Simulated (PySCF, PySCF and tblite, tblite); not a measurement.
**isopropyl acetate (C₅H₁₀O₂): a path driven as rotation about a bond, and NMR exchange**

How fast is rotation about a bond in isopropyl acetate (C₅H₁₀O₂) (`CC(=O)OC(C)C`), and when do the exchanging lines merge?

Programs: PySCF 2.14.0 with density-fitted response routines of our own, and tblite 0.8.0. All values are computed, except where a source is named. Atoms count from 0 throughout.

### Step 1. The starting structure

17 atoms, charge 0, multiplicity 1; geometry from: force field or distance geometry start.

Bonds of the start (Å): C0–C1 1.50, C0–H7 1.10, C0–H8 1.09, C0–H9 1.09, C1–O2 1.24, C1–O3 1.36, C4–C5 1.53, C4–C6 1.52, C4–H10 1.09, C5–H11 1.09, C5–H12 1.10, C5–H13 1.09, C6–H14 1.10, C6–H15 1.10, C6–H16 1.09, O3–C4 1.45.

### Step 2. GFN2-xTB relaxation, start minimum

Job settings and geometry (Å):

```
{"job": {"xc": "GFN2-xTB", "basis": "xTB", "kind": "relax"}, "charge": 0, "multiplicity": 1}
C      2.789200     0.078300     0.069200
C      1.454100    -0.282700     0.662100
O      1.329300    -1.054700     1.619500
O      0.454800     0.359200     0.001900
C     -0.880900     0.088300     0.488800
C     -1.744200     1.282600     0.078900
C     -1.403900    -1.187700    -0.161100
H      2.946100     1.163600     0.160900
H      2.815500    -0.233300    -0.976000
H      3.576500    -0.434800     0.614100
H     -0.894400     0.003300     1.573200
H     -1.732100     1.427200    -1.002500
H     -1.349100     2.204100     0.537000
H     -2.771300     1.154300     0.405900
H     -2.440700    -1.380900     0.146700
H     -0.793500    -2.049400     0.142600
H     -1.362500    -1.125200    -1.247200
```

Launch:

```sh
$ OMP_NUM_THREADS=1 python ens_run.py task.json out
```

One launch serves the whole session.

The program printed:

```text
step      E/eV     max force
  0    -651.77183    2.688
  1    -651.83792    2.608
  2    -651.87802    0.373
  3    -651.88314    0.173
  4    -651.88641    0.143
  5    -651.88839    0.136
  6    -651.89029    0.105
  7    -651.89101    0.061
  8    -651.89140    0.048
  9    -651.89170    0.049
 10    -651.89199    0.047
 11    -651.89224    0.041
 12    -651.89244    0.028
 13    -651.89257    0.023
 14    -651.89264    0.018
 15    -651.89268    0.017
 16    -651.89272    0.015
 17    -651.89275    0.017
 18    -651.89280    0.016
 19    -651.89283    0.013
 20    -651.89286    0.014
 21    -651.89289    0.013
 22    -651.89291    0.014
 23    -651.89294    0.014
 24    -651.89297    0.013
 25    -651.89300    0.012
 26    -651.89302    0.010
 27    -651.89303    0.008
 28    -651.89304    0.007
 29    -651.89305    0.009
 30    -651.89306    0.007
 31    -651.89306    0.008
 32    -651.89307    0.006
 33    -651.89308    0.007
 34    -651.89309    0.007
 35    -651.89309    0.007
 36    -651.89310    0.008
 37    -651.89311    0.008
 38    -651.89312    0.007
 39    -651.89313    0.007
 40    -651.89314    0.009
 41    -651.89315    0.009
 42    -651.89316    0.007
 43    -651.89316    0.006
 44    -651.89317    0.006
 45    -651.89317    0.007
 46    -651.89318    0.007
 47    -651.89319    0.006
 48    -651.89319    0.005
 49    -651.89320    0.005
 50    -651.89320    0.006
 51    -651.89321    0.006
 52    -651.89321    0.005
 53    -651.89321    0.005
 54    -651.89321    0.005
 55    -651.89322    0.006
 56    -651.89322    0.006
 57    -651.89323    0.004
 58    -651.89323    0.004
 59    -651.89323    0.004
 60    -651.89323    0.004
 61    -651.89324    0.005
 62    -651.89324    0.003
 63    -651.89324    0.003
 64    -651.89324    0.002
 65    -651.80657    1.338
 66    -651.86222    1.193
 67    -651.88431    0.509
 68    -651.89126    0.233
 69    -651.89267    0.082
 70    -651.89337    0.076
 71    -651.89363    0.053
 72    -651.89379    0.040
 73    -651.89388    0.029
 74    -651.89393    0.014
 75    -651.89395    0.010
 76    -651.89396    0.009
 77    -651.89397    0.008
 78    -651.89398    0.006
 79    -651.89398    0.006
 80    -651.89399    0.006
 81    -651.89399    0.005
 82    -651.89399    0.005
 83    -651.89400    0.006
 84    -651.89400    0.006
 85    -651.89401    0.005
 86    -651.89401    0.004
 87    -651.89401    0.004
 88    -651.89402    0.005
 89    -651.89402    0.004
 90    -651.89402    0.004
 91    -651.89402    0.004
 92    -651.89402    0.004
 93    -651.89403    0.004
 94    -651.89403    0.005
 95    -651.89403    0.004
 96    -651.89403    0.003
 97    -651.89404    0.003
 98    -651.89404    0.002
```

Relaxing gained 0.122 eV and moved the atoms by 0.12 Å on average (rms).

### Step 3. Relaxed scan, rotation

Job settings and geometry (Å):

```
{"job": {"xc": "GFN2-xTB", "basis": "xTB", "coordinate": [["t", [0, 1, 3, 4], 0.5], ["t", [2, 1, 3, 4], 0.5]], "kind": "drive"}, "charge": 0, "multiplicity": 1}
C      2.778930     0.081718     0.073352
C      1.444924    -0.282411     0.674247
O      1.287169    -1.032093     1.601650
O      0.454426     0.339684     0.033429
C     -0.891310     0.082066     0.470380
C     -1.723107     1.297114     0.087154
C     -1.406840    -1.198833    -0.176973
H      2.811489     1.145863    -0.140816
H      2.901197    -0.460878    -0.861819
H      3.575282    -0.197754     0.755901
H     -0.870576    -0.044448     1.560818
H     -1.716600     1.423239    -0.992386
H     -1.313450     2.194015     0.544168
H     -2.746720     1.164201     0.424681
H     -2.429583    -1.385110     0.137800
H     -0.789170    -2.041419     0.124452
H     -1.377925    -1.107136    -1.260481
```

The program printed:

```text
point  coordinate     E/eV
  0    103.400     -651.85866
  1    117.900     -651.76044
  2    132.700     -651.61558
  3    147.700     -651.47215
  4    163.000     -651.33551
  5    178.600     -651.24862
  6    194.400     -651.24827
  7    209.800     -651.32608
  8    224.800     -651.40914
  9    239.600     -651.48022
 10    254.300     -651.52503
 11    269.100     -651.54200
```

The highest point is number 6, 14.1 kcal/mol above the first.

### Step 4. Nudged elastic band, leg 1

Changed since step 3:

```diff
@@ -1,2 +1,2 @@
-{"job": {"xc": "GFN2-xTB", "basis": "xTB", "coordinate": [["t", [0, 1, 3, 4], 0.5], ["t", [2, 1, 3, 4], 0.5]], "kind": "drive"}, "charge": 0, "multiplicity": 1}
+{"job": {"xc": "GFN2-xTB", "basis": "xTB", "kind": "neb"}, "charge": 0, "multiplicity": 1}
 C      2.778930     0.081718     0.073352
```

The program printed:

```text
image   E - E0 / eV
  0       0.0000
  1       0.1172
  2       0.3969
  3       0.6621
  4       0.4789
  5       0.3521
  6       0.3178
```

The highest point is number 3, 15.3 kcal/mol above the first.

### Step 5. Saddle search, leg 1

Job settings and geometry (Å):

```
{"job": {"xc": "GFN2-xTB", "basis": "xTB", "kind": "saddle"}, "charge": 0, "multiplicity": 1}
C      2.346804     0.607013     0.131034
C      1.632447    -0.709916     0.296139
O      2.091129    -1.646568     0.882008
O      0.439479    -0.813480    -0.359128
C     -0.750546    -0.239712     0.202755
C     -1.018280     1.161191    -0.344143
C     -1.888604    -1.188599    -0.159949
H      1.785467     1.407953     0.606584
H      2.429768     0.831352    -0.930450
H      3.334709     0.542857     0.577457
H     -0.640229    -0.200895     1.295978
H     -1.044189     1.130066    -1.430214
H     -0.256235     1.870778    -0.033809
H     -1.979691     1.511133     0.022320
H     -2.818591    -0.850295     0.287975
H     -1.662902    -2.189803     0.195680
H     -2.000537    -1.223076    -1.240235
```

The program printed:

```text
step      E/eV     max force
  0    -651.23191   0.0220
  1    -651.23744   0.1021
  2    -651.23444   0.0229
  3    -651.23652   0.0211
  4    -651.23911   0.0401
  5    -651.24096   0.0521
  6    -651.24246   0.0383
  7    -651.24363   0.1182
  8    -651.24310   0.0120
  9    -651.24377   0.0380
 10    -651.24337   0.0061
 11    -651.24376   0.0067
 12    -651.24416   0.0127
 13    -651.24456   0.0127
 14    -651.24498   0.0134
 15    -651.24541   0.0134
 16    -651.24586   0.0078
 17    -651.24651   0.0227
 18    -651.24612   0.0041
 19    -651.24649   0.0084
 20    -651.24688   0.0097
 21    -651.24728   0.0057
 22    -651.24786   0.0151
 23    -651.24848   0.0171
 24    -651.24913   0.0171
 25    -651.24982   0.0171
 26    -651.25055   0.0104
 27    -651.25162   0.0284
 28    -651.25097   0.0064
 29    -651.25158   0.0104
 30    -651.25221   0.0127
 31    -651.25287   0.0079
 32    -651.25383   0.0185
 33    -651.25483   0.0217
 34    -651.25587   0.0217
 35    -651.25739   0.0347
 36    -651.25900   0.0217
 37    -651.26130   0.0656
 38    -651.25993   0.0103
 39    -651.26125   0.0219
 40    -651.26260   0.0260
 41    -651.26399   0.0147
 42    -651.26592   0.0402
 43    -651.26476   0.0094
 44    -651.26586   0.0154
 45    -651.26696   0.0169
 46    -651.26807   0.0112
 47    -651.26960   0.0249
 48    -651.27113   0.0291
 49    -651.27264   0.0296
 50    -651.27416   0.0302
 51    -651.27560   0.0142
 52    -651.27748   0.0455
 53    -651.27638   0.0083
 54    -651.27742   0.0153
 55    -651.27844   0.0196
 56    -651.27927   0.0129
 57    -651.28053   0.0289
 58    -651.28141   0.0239
 59    -651.28278   0.0822
 60    -651.28222   0.0130
 61    -651.28320   0.0164
 62    -651.28407   0.0334
 63    -651.28472   0.0273
 64    -651.28534   0.0324
 65    -651.28584   0.0558
 66    -651.28616   0.0226
 67    -651.28634   0.0619
 68    -651.28630   0.0157
 69    -651.28645   0.0226
 70    -651.28656   0.0180
lowest wavenumbers (cm-1): -106.1 42.9 94.2 163.8 168.5 210.0
```

The run did not converge, so its numbers are no properties of the molecule.

Point group C1; 1 imaginary mode, 106i cm⁻¹, carried by O2, O3, C0, C6.

### Step 6. Saddle search, leg 1

Job settings and geometry (Å):

```
{"job": {"xc": "GFN2-xTB", "basis": "xTB", "kind": "saddle"}, "charge": 0, "multiplicity": 1}
C      2.324095     0.579703     0.233219
C      1.621329    -0.754503     0.220180
O      2.062815    -1.752702     0.709061
O      0.441030    -0.767705    -0.463006
C     -0.727320    -0.199955     0.150623
C     -1.026125     1.178664    -0.435153
C     -1.868313    -1.177302    -0.106135
H      1.836359     1.240453     0.948668
H      2.261113     1.033269    -0.752784
H      3.361167     0.445830     0.525012
H     -0.553656    -0.115412     1.232093
H     -1.046334     1.115019    -1.519711
H     -0.271583     1.903535    -0.141727
H     -1.994347     1.523697    -0.083573
H     -2.783245    -0.820884     0.358362
H     -1.615804    -2.152235     0.301676
H     -2.021184    -1.279470    -1.176804
```

The program printed:

```text
step      E/eV     max force
  0    -651.24827   0.1543
  1    -651.26403   0.2334
  2    -651.27887   0.5695
  3    -651.27128   0.1744
  4    -651.28291   0.2347
  5    -651.29313   0.2935
  6    -651.30349   0.2336
  7    -651.31906   0.3223
  8    -651.32509   0.4880
  9    -651.33284   0.2131
 10    -651.32062   0.2155
 11    -651.31990   0.1389
 12    -651.31413   0.1771
 13    -651.31056   0.2467
 14    -651.30528   0.3672
 15    -651.31624   0.3309
 16    -651.31761   0.1141
 17    -651.30676   0.2228
 18    -651.31623   0.0488
 19    -651.31188   0.0792
 20    -651.30573   0.0562
 21    -651.29779   0.0452
 22    -651.28960   0.0939
 23    -651.29506   0.0243
 24    -651.29099   0.0358
 25    -651.28814   0.0344
 26    -651.28626   0.0429
 27    -651.28626   0.0143
 28    -651.28627   0.0067
 29    -651.28627   0.0044
 30    -651.28627   0.0000
lowest wavenumbers (cm-1): -85.6 64.2 168.1 201.3 248.8 297.7
```

Point group C1; 1 imaginary mode, 86i cm⁻¹, carried by C0, C6, O3, C5. It was not shown to link both ends.

### Step 7. Shieldings, start: PBE0/pcSseg-1

Job settings and geometry (Å):

```
{"job": {"kind": "nmr", "xc": "PBE0", "basis": "pcSseg-1", "pop": false}, "charge": 0, "multiplicity": 1}
C      2.778930     0.081718     0.073352
C      1.444924    -0.282411     0.674247
O      1.287169    -1.032093     1.601650
O      0.454426     0.339684     0.033429
C     -0.891310     0.082066     0.470380
C     -1.723107     1.297114     0.087154
C     -1.406840    -1.198833    -0.176973
H      2.811489     1.145863    -0.140816
H      2.901197    -0.460878    -0.861819
H      3.575282    -0.197754     0.755901
H     -0.870576    -0.044448     1.560818
H     -1.716600     1.423239    -0.992386
H     -1.313450     2.194015     0.544168
H     -2.746720     1.164201     0.424681
H     -2.429583    -1.385110     0.137800
H     -0.789170    -2.041419     0.124452
H     -1.377925    -1.107136    -1.260481
```

The program printed:

```text
coarse grid: 13808 points
cycle   1  E = -346.3642343787  dE =  8.993e-01  |g| = 9.127e-01  |ddm| = 3.443e+00
cycle   2  E = -346.0765096193  dE =  2.877e-01  |g| = 1.555e+00  |ddm| = 1.601e+00
cycle   3  E = -346.5097384889  dE = -4.332e-01  |g| = 2.788e-01  |ddm| = 1.159e+00
cycle   4  E = -346.5241682781  dE = -1.443e-02  |g| = 7.573e-02  |ddm| = 2.194e-01
cycle   5  E = -346.5249859181  dE = -8.176e-04  |g| = 2.777e-02  |ddm| = 5.203e-02
cycle   6  E = -346.5251453566  dE = -1.594e-04  |g| = 3.939e-03  |ddm| = 1.843e-02
cycle   7  E = -346.5251483350  dE = -2.978e-06  |g| = 1.061e-03  |ddm| = 3.251e-03
final grid: 132176 points
cycle   8  E = -346.5885962964  dE = -2.813e-05  |g| = 1.399e-02  |ddm| = 2.645e-02
cycle   9  E = -346.5885533012  dE =  4.300e-05  |g| = 2.086e-02  |ddm| = 2.059e-02
cycle  10  E = -346.5886329269  dE = -7.963e-05  |g| = 2.373e-03  |ddm| = 1.265e-02
cycle  11  E = -346.5886339553  dE = -1.028e-06  |g| = 4.650e-04  |ddm| = 1.566e-03
cycle  12  E = -346.5886339887  dE = -3.344e-08  |g| = 1.742e-04  |ddm| = 3.924e-04
cycle  13  E = -346.5886339947  dE = -5.993e-09  |g| = 2.931e-05  |ddm| = 1.450e-04
cycle  14  E = -346.5886339949  dE = -1.780e-10  |g| = 8.904e-06  |ddm| = 3.175e-05
converged SCF energy = -346.5886339949

GIAO shielding tensors (ppm)
atom      isotropic    diamagn.    paramagn.     s11        s22        s33       span
  0 C      163.026     248.535     -85.509    139.774    155.320    193.983     54.209
  1 C       11.287     250.739    -239.452    -89.877     50.517     73.220    163.097
  2 O     -108.560     403.786    -512.347   -399.138   -220.391    293.848    692.986
  3 O       95.915     405.566    -309.651    -70.249    173.945    184.049    254.298
  4 C      117.306     245.189    -127.884     80.862    113.865    157.191     76.329
  5 C      163.024     247.709     -84.686    145.786    156.596    186.689     40.902
  6 C      163.880     249.873     -85.993    145.062    158.945    187.632     42.571
  7 H       29.600      29.466       0.134     25.397     29.427     33.976      8.579
  8 H       29.472      29.035       0.437     26.100     28.264     34.051      7.951
  9 H       29.886      27.224       2.662     25.820     28.202     35.636      9.816
 10 H       26.659      33.127      -6.468     23.923     27.189     28.865      4.941
 11 H       30.377      30.902      -0.525     27.320     28.627     35.183      7.863
 12 H       30.293      30.406      -0.113     26.128     27.969     36.783     10.655
 13 H       30.671      29.553       1.118     26.545     28.398     37.070     10.526
 14 H       30.833      30.500       0.332     26.790     28.265     37.443     10.653
 15 H       29.854      31.907      -2.053     25.000     29.450     35.111     10.111
 16 H       30.785      31.773      -0.988     27.862     28.762     35.732      7.870
```

Wall time 17 s (1 thread of Arm Neoverse V2, shared host); peak memory 0.71 GiB.

Key values: HOMO -7.84 eV, LUMO 0.51 eV; dipole 1.99 D.

### Step 8. Shieldings, saddle of leg 1: PBE0/pcSseg-1

Job settings and geometry (Å):

```
{"job": {"kind": "nmr", "xc": "PBE0", "basis": "pcSseg-1", "pop": false}, "charge": 0, "multiplicity": 1}
C      2.128844     0.586292    -0.125548
C      1.635205    -0.748923     0.384172
O      2.396685    -1.659734     0.582380
O      0.350590    -0.973793     0.663594
C     -0.867133    -0.234005     0.498114
C     -0.823168     1.160448    -0.114255
C     -1.792710    -1.137680    -0.318994
H      1.902534     1.378362     0.582654
H      1.695743     0.827970    -1.091178
H      3.207671     0.508234    -0.233664
H     -1.263008    -0.150321     1.520686
H     -0.471495     1.135138    -1.141840
H     -0.215001     1.846813     0.466151
H     -1.841331     1.543585    -0.119567
H     -2.803604    -0.740302    -0.318473
H     -1.801973    -2.135215     0.110438
H     -1.437849    -1.206870    -1.344670
```

The program printed:

```text
coarse grid: 13808 points
cycle   1  E = -346.3180470195  dE =  9.249e-01  |g| = 9.540e-01  |ddm| = 3.442e+00
cycle   2  E = -345.9254247790  dE =  3.926e-01  |g| = 1.730e+00  |ddm| = 1.940e+00
cycle   3  E = -346.4775121436  dE = -5.521e-01  |g| = 3.066e-01  |ddm| = 1.446e+00
cycle   4  E = -346.4950583600  dE = -1.755e-02  |g| = 8.786e-02  |ddm| = 2.604e-01
cycle   5  E = -346.4961239556  dE = -1.066e-03  |g| = 3.410e-02  |ddm| = 6.633e-02
cycle   6  E = -346.4963672299  dE = -2.433e-04  |g| = 4.962e-03  |ddm| = 2.422e-02
cycle   7  E = -346.4963717996  dE = -4.570e-06  |g| = 1.265e-03  |ddm| = 3.986e-03
final grid: 132176 points
cycle   8  E = -346.5613509539  dE = -5.470e-05  |g| = 1.527e-02  |ddm| = 3.663e-02
cycle   9  E = -346.5612864151  dE =  6.454e-05  |g| = 2.413e-02  |ddm| = 2.503e-02
cycle  10  E = -346.5613954134  dE = -1.090e-04  |g| = 3.074e-03  |ddm| = 1.597e-02
cycle  11  E = -346.5613971523  dE = -1.739e-06  |g| = 6.043e-04  |ddm| = 2.111e-03
cycle  12  E = -346.5613972066  dE = -5.428e-08  |g| = 2.404e-04  |ddm| = 5.748e-04
cycle  13  E = -346.5613972178  dE = -1.118e-08  |g| = 4.191e-05  |ddm| = 1.962e-04
cycle  14  E = -346.5613972181  dE = -3.629e-10  |g| = 1.297e-05  |ddm| = 4.456e-05
converged SCF energy = -346.5613972181

GIAO shielding tensors (ppm)
atom      isotropic    diamagn.    paramagn.     s11        s22        s33       span
  0 C      160.848     252.743     -91.895    137.413    161.098    184.032     46.619
  1 C       17.501     245.178    -227.676    -82.448     65.199     69.752    152.200
  2 O     -155.178     398.288    -553.465   -468.364   -225.870    228.701    697.066
  3 O      106.993     401.909    -294.916    -77.627    188.569    210.038    287.665
  4 C      111.524     242.193    -130.669     81.588     95.189    157.795     76.207
  5 C      162.386     252.032     -89.646    152.757    156.782    177.620     24.863
  6 C      157.851     248.873     -91.022    136.832    151.099    185.620     48.788
  7 H       29.663      31.233      -1.570     25.503     30.329     33.156      7.653
  8 H       29.720      32.059      -2.339     25.411     30.982     32.767      7.356
  9 H       29.453      28.128       1.326     25.045     28.009     35.306     10.261
 10 H       27.063      30.821      -3.757     24.044     26.093     31.053      7.009
 11 H       30.415      32.988      -2.572     27.464     29.420     34.362      6.899
 12 H       29.928      32.525      -2.598     25.686     28.784     35.314      9.628
 13 H       30.477      30.690      -0.212     26.182     28.859     36.390     10.208
 14 H       30.751      29.765       0.986     26.692     28.530     37.030     10.338
 15 H       29.781      29.761       0.020     25.786     27.720     35.836     10.050
 16 H       30.474      30.997      -0.523     27.577     29.262     34.584      7.006
```

Run time: 17 s. Hardware: 1 thread of Arm Neoverse V2, shared host; peak memory 0.84 GiB.

This run: HOMO -7.57 eV, LUMO 0.57 eV; dipole 4.83 D.

(Part 1 of 2 ends here.)
